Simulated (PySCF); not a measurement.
# SrF (SMILES [F][Sr]): USCS-MP2/def2-TZVPP (core potential)

Aim: the vertical ionisation energy of SrF at USCS-MP2/def2-TZVPP (core potential), from 2 runs. Input form: a Python script.

The results are computed with PySCF 2.14.0.

8 further runs of the same task are left out: 3 that didn't finish, 5 set aside as unsound or not needed.

## (1) The molecule

SrF: 2 atoms, total charge 0, spin state doublet. As SMILES, `[F][Sr]`. Geometry: relaxed at PBE0-D4/def2-TZVP.

Bond lengths: F1–Sr2 2.082 Å.

## (2) A single-point energy at USCS-MP2/def2-TZVPP (core potential)

File input.xyz:

```xyz
2
FSr
F      0.000000     0.000000    -0.069330
Sr     0.000000     0.000000     2.012350
```

File run.py:

```python
# SrF
from pyscf import gto, mp

system = gto.M(
    atom='input.xyz',
    verbose=4,
    ecp={'Sr': 'def2-svp'},
    basis='def2-tzvpp',
    spin=1,
    max_memory=1860,
)

mf = system.UHF()
mf.conv_tol = 1e-10
mf.kernel()
if not mf.converged:
    mf = mf.newton().run(mf.mo_coeff, mf.mo_occ)

pt = mp.MP2(mf, frozen=1).run()
e_final = mf.e_tot + 1.2 * pt.e_corr_os + pt.e_corr_ss / 3
print('E(%s) = %.9f' % ('SCS-MP2', e_final))
```

Run with:

```sh
$ OMP_NUM_THREADS=1 python run.py
```

The log of the run:

```text
PySCF version 2.14.0

[INPUT] num. atoms = 2
[INPUT] num. electrons = 19
[INPUT] charge = 0
[INPUT] spin (= nelec alpha-beta = 2S) = 1
[INPUT] symmetry False subgroup None
[INPUT] Mole.unit = angstrom
[INPUT] Symbol           X                Y                Z      unit          X                Y                Z       unit  Magmom
[INPUT]  1 F      0.000000000000   0.000000000000  -0.069330000000 AA    0.000000000000   0.000000000000  -0.131014712216 Bohr   0.0
[INPUT]  2 Sr     0.000000000000   0.000000000000   2.012350000000 AA    0.000000000000   0.000000000000   3.802790366769 Bohr   0.0

nuclear repulsion = 22.8786119782099
number of shells = 25
number of NR pGTOs = 106
number of NR cGTOs = 71
basis = def2-tzvpp
ecp = {'Sr': 'def2-svp'}

******** <class 'pyscf.scf.uhf.UHF'> ********
method = UHF
initial guess = minao
damping factor = 0
level_shift factor = 0
DIIS = <class 'pyscf.scf.diis.CDIIS'>
diis_start_cycle = 1
diis_space = 8
diis_damp = 0
SCF conv_tol = 1e-10
SCF conv_tol_grad = None
SCF max_cycles = 50
direct_scf = True
direct_scf_tol = 1e-13
number electrons alpha = 10  beta = 9
Set gradient conv threshold to 1e-05
init E= -127.920780459876
[... the frontier-level lines of each cycle are left out ...]

cycle= 1 E= -129.805304792675  delta_E= -1.88  |g|= 0.494  |ddm|= 1.53
cycle= 2 E= -129.86034782157  delta_E= -0.055  |g|= 0.393  |ddm|= 0.683
cycle= 3 E= -129.904529913458  delta_E= -0.0442  |g|= 0.023  |ddm|= 0.197
cycle= 4 E= -129.905811803264  delta_E= -0.00128  |g|= 0.00907  |ddm|= 0.131
cycle= 5 E= -129.90624520849  delta_E= -0.000433  |g|= 0.00513  |ddm|= 0.0747
cycle= 6 E= -129.906420685708  delta_E= -0.000175  |g|= 0.00234  |ddm|= 0.0481
cycle= 7 E= -129.906470671619  delta_E= -5e-05  |g|= 0.000981  |ddm|= 0.0224
cycle= 8 E= -129.906478115301  delta_E= -7.44e-06  |g|= 0.000195  |ddm|= 0.0103
cycle= 9 E= -129.906478265447  delta_E= -1.5e-07  |g|= 6.34e-05  |ddm|= 0.00174
cycle= 10 E= -129.906478275372  delta_E= -9.93e-09  |g|= 1.51e-05  |ddm|= 0.000664
cycle= 11 E= -129.906478275727  delta_E= -3.55e-10  |g|= 6.75e-06  |ddm|= 8.75e-05
cycle= 12 E= -129.90647827581  delta_E= -8.29e-11  |g|= 3.18e-06  |ddm|= 1.61e-05
Extra cycle  E= -129.906478275823  delta_E= -1.34e-11  |g|= 2.07e-06  |ddm|= 9.37e-06
converged SCF energy = -129.906478275823  <S^2> = 0.75039056  2S+1 = 2.0003905

******** <class 'pyscf.mp.ump2.UMP2'> ********
nocc = (np.int64(9), np.int64(8)), nmo = (70, 70)
frozen orbitals 1
E(UMP2) = -130.364770735016  E_corr = -0.458292459192609
E(SCS-UMP2) = -130.349000496953  E_corr = -0.442522221129402
E_corr(same-spin) = -0.123956226809687
E_corr(oppo-spin) = -0.334336232382922
E(SCS-MP2) = -130.349000497
```

Wall time 1.5 s (1 thread of Arm Neoverse V2, shared host); peak memory 0.15 GiB.

## (3) The singlet cation

File job.py:

```python
from pyscf import gto, mp

molecule = gto.M(
    atom='''
F        0.000000       0.000000      -0.069330
Sr       0.000000       0.000000       2.012350
''',
    max_memory=1860,
    verbose=4,
    ecp={'Sr': 'def2-svp'},
    basis='def2-tzvpp',
    charge=1,
)

mf = molecule.RHF()
mf.conv_tol = 1e-10
mf.kernel()
if not mf.converged:
    mf = mf.newton().run(mf.mo_coeff, mf.mo_occ)

pt = mp.MP2(mf, frozen=1).run()
e_tot = mf.e_tot + 1.2 * pt.e_corr_os + pt.e_corr_ss / 3
print('E(%s) = %.9f' % ('SCS-MP2', e_tot))
```

Run with:

```sh
$ OMP_NUM_THREADS=1 python job.py
```

The log of the run:

```text
PySCF version 2.14.0

[INPUT] num. atoms = 2
[INPUT] num. electrons = 18
[INPUT] charge = 1
[INPUT] spin (= nelec alpha-beta = 2S) = 0
[INPUT] symmetry False subgroup None
[INPUT] Mole.unit = angstrom
[INPUT] Symbol           X                Y                Z      unit          X                Y                Z       unit  Magmom
[INPUT]  1 F      0.000000000000   0.000000000000  -0.069330000000 AA    0.000000000000   0.000000000000  -0.131014712216 Bohr   0.0
[INPUT]  2 Sr     0.000000000000   0.000000000000   2.012350000000 AA    0.000000000000   0.000000000000   3.802790366769 Bohr   0.0

nuclear repulsion = 22.8786119782099
number of shells = 25
number of NR pGTOs = 106
number of NR cGTOs = 71
basis = def2-tzvpp
ecp = {'Sr': 'def2-svp'}

******** <class 'pyscf.scf.hf.RHF'> ********
method = RHF
initial guess = minao
damping factor = 0
level_shift factor = 0
DIIS = <class 'pyscf.scf.diis.CDIIS'>
diis_start_cycle = 1
diis_space = 8
diis_damp = 0
SCF conv_tol = 1e-10
SCF conv_tol_grad = None
SCF max_cycles = 50
direct_scf = True
direct_scf_tol = 1e-13
Set gradient conv threshold to 1e-05
Initial guess from minao.
init E= -127.920780459876
  HOMO = -0.798673045896785  LUMO = -0.275580578150482  gap/eV = 14.23407
cycle= 1 E= -129.633540772074  delta_E= -1.71  |g|= 0.677  |ddm|= 2.61
  HOMO = -0.507915146056766  LUMO = -0.196076000757117  gap/eV = 8.48558
cycle= 2 E= -129.674791671311  delta_E= -0.0413  |g|= 0.553  |ddm|= 0.617
  HOMO = -0.677626916602534  LUMO = -0.187887610941505  gap/eV = 13.32649
cycle= 3 E= -129.717319944819  delta_E= -0.0425  |g|= 0.0229  |ddm|= 0.231
  HOMO = -0.684807609759649  LUMO = -0.186202088472153  gap/eV = 13.56775
cycle= 4 E= -129.717528641191  delta_E= -0.000209  |g|= 0.00632  |ddm|= 0.0367
  HOMO = -0.685339142909635  LUMO = -0.185861588697659  gap/eV = 13.59148
cycle= 5 E= -129.717546906265  delta_E= -1.83e-05  |g|= 0.00162  |ddm|= 0.0102
  HOMO = -0.685510319925491  LUMO = -0.185694393197007  gap/eV = 13.60068
cycle= 6 E= -129.717548680753  delta_E= -1.77e-06  |g|= 0.000354  |ddm|= 0.00394
  HOMO = -0.685402258251025  LUMO = -0.185709922639155  gap/eV = 13.59732
cycle= 7 E= -129.717548767291  delta_E= -8.65e-08  |g|= 6.47e-05  |ddm|= 0.000872
  HOMO = -0.685402215452398  LUMO = -0.185711857800626  gap/eV = 13.59727
cycle= 8 E= -129.717548770629  delta_E= -3.34e-09  |g|= 1.02e-05  |ddm|= 0.000186
  HOMO = -0.685402960860901  LUMO = -0.18571268004904  gap/eV = 13.59727
cycle= 9 E= -129.717548770704  delta_E= -7.57e-11  |g|= 1.9e-06  |ddm|= 2.34e-05
  HOMO = -0.685402546016232  LUMO = -0.185712704726078  gap/eV = 13.59725
Extra cycle  E= -129.717548770706  delta_E= -1.93e-12  |g|= 8.82e-07  |ddm|= 2.66e-06
converged SCF energy = -129.717548770706

******** <class 'pyscf.mp.mp2.RMP2'> ********
nocc = 8, nmo = 70
frozen orbitals 1
E(RMP2) = -130.166386703188  E_corr = -0.448837932482126
E(SCS-RMP2) = -130.152784872595  E_corr = -0.435236101888867
E_corr(same-spin) = -0.119272404334251
E_corr(oppo-spin) = -0.329565528147875
E(SCS-MP2) = -130.152784873
```

It took 1.1 s on 1 thread of Arm Neoverse V2, shared host; peak memory 0.15 GiB.

## (4) Outcome

Level: USCS-MP2/def2-TZVPP (core potential), 1 core orbital frozen.

| quantity | value |
| --- | --- |
| doublet SrF: total energy | -130.34900 Eh |
| doublet SrF: dipole moment (Hartree–Fock density) | 3.08 D |
| doublet SrF: HOMO energy (Hartree–Fock orbitals) (highest over α and β) | -5.23 eV |
| doublet SrF: LUMO energy (Hartree–Fock orbitals) (lowest over α and β) | 0.08 eV |
| doublet SrF: correlation energy (1 core orbital frozen) | -442.5 mEh |
| doublet SrF: ⟨S²⟩ of the reference determinant | 0.750 |
| singlet cation: total energy | -130.15278 Eh |
| singlet cation: HOMO energy (Hartree–Fock orbitals) | -18.65 eV |
| singlet cation: LUMO energy (Hartree–Fock orbitals) | -5.05 eV |
| singlet cation: HOMO–LUMO gap (Hartree–Fock orbitals) | 13.60 eV |
| singlet cation: correlation energy (1 core orbital frozen) | -435.2 mEh |
| vertical ionisation energy (to the singlet cation) | 5.339 eV |

Removing an electron at fixed nuclei costs 5.34 eV (515 kJ/mol). 
